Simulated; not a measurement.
# Be2Zn3O5: one candidate of a structure search, part 4 of 4

The task: take a trial cell of Be2Zn3O5 to zero force and stress.

DFT PBE, scalar-relativistic, plane waves, PAW. The steps go on from the part before.

### Step 5. Variant: dispersion d3bj

Input file input.yaml:

```yaml
crystal:
  lattice:
    - [-1.4813008398, 1.4813008398, 10.0618601418]
    - [1.4813008398, -1.4813008398, 10.0618601418]
    - [1.4813008398, 1.4813008398, -10.0618601418]
  atoms:
    - { symbol: Be, position: [0.9029980398, 0.9029980398, 0.0] }
    - { symbol: Be, position: [0.0970019602, 0.0970019602, 0.0] }
    - { symbol: Zn, position: [0.6969579928, 0.6969579928, 0.0] }
    - { symbol: Zn, position: [0.3030420072, 0.3030420072, 0.0] }
    - { symbol: Zn, position: [0.5, 0.5, 0.0] }
    - { symbol: O, position: [0.8106002012, 0.8106002012, 0.0] }
    - { symbol: O, position: [0.4020143398, 0.4020143398, 0.0] }
    - { symbol: O, position: [0.0, 0.0, 0.0] }
    - { symbol: O, position: [0.5979856602, 0.5979856602, 0.0] }
    - { symbol: O, position: [0.1893997988, 0.1893997988, 0.0] }
basis:
  ecutwfc: 420
kpoints:
  mp_grid: { grid: [14, 14, 14] }
hamiltonian:
  xc: pbe
  dispersion: d3bj
scf:
  occupations: { method: gaussian, width: 0.02 }
output:
  forces: true
  eigenvalues: true
  stress: true
```

Command:

```sh
$ dft run input.yaml --threads 4 --pin off --max-ram 8192MiB --backend cpu --events-out ev --progress --plain --runs-dir out
```

The program printed (excerpt; [...] marks lines left out):

```text
Warning: RAYON_NUM_THREADS=4 ignored (pool sized by the plan → 4); use --threads N
[...]
Pseudopotentials: kind: paw
Pseudopotential: Be, paw, valence charge 2, recommended cutoff 420 eV (normal), Be.paw
Pseudopotential: Zn, paw, valence charge 12, recommended cutoff 420 eV (normal), Zn.paw
Pseudopotential: O, paw, valence charge 6, recommended cutoff 420 eV (normal), O.paw
Functional definition: PBE
[...]
Crystal: 10 atoms, lattice volume = 88.313 Å³
[...]
  atom   5  Zn     0.00000000    -0.00000000     0.00000000
  atom   6  O     -0.00000000     0.00000000     0.00417060
  atom   7  O     -0.00000000     0.00000000    -0.00227157
  atom   8  O     -0.00000000    -0.00000000    -0.00000000
[...]
--- Stress (GPa, compression-positive) ---
       -4.462237      -0.000000       0.000000
       -0.000000      -4.462237      -0.000000
        0.000000      -0.000000      -4.574472
  P = ⅓ Tr σ = -4.4996 GPa (-44.996 kbar)
--- Band table (eV; the first three rows and the last of 244) ---
[...]
```

It took 30 s on 4 threads of Intel Xeon at 2.50GHz (Skylake/Cascade Lake), shared host; peak memory 0.94 GiB.

```
    run     ending                                     energy change  pressure (GPa)  gap (eV)  force (eV/Å)  cycles     time
 step 4  converged                                                 0             0.0      1.33          0.00       -  3.8 min
variant  converged  -244.1 meV/atom (offset of the dispersion model)            -4.5      1.33          0.01       8     30 s
```

Changing the dispersion term moves the energy by -244.1 meV/atom, and the pressure goes from 0.0 to -4.5 GPa. The dispersion term adds attraction between atoms and pulls the pressure down.

### Step 6. Outcome

This closing draws on all 4 parts. Changes of volume or cell count from the first structure of part 1.

```
                                                              quantity                                                                       value
                                symmetry at the end (tolerance 0.02 Å)                                                space group I4/mmm (No. 139)
                                                     conventional cell  a = 2.963 Å, b = 2.963 Å, c = 20.124 Å, α = 90.00°, β = 90.00°, γ = 90.00°
                                                                volume                                                                8.83 Å³/atom
energy over the elements (uncorrected; H, N, O, F and Cl as molecules)                                                               -1.43 eV/atom
                                                       gap on the mesh                                                                     1.33 eV
```

In words: The space group I4/mmm (No. 139) is kept, and the volume per atom shrinks by 14.9 % from the first guess. A negative formation energy is needed for stability but isn't enough; other structures and compounds were not set against it here. No finished test with a distortion of lower symmetry is shown, so the end may be a saddle point.
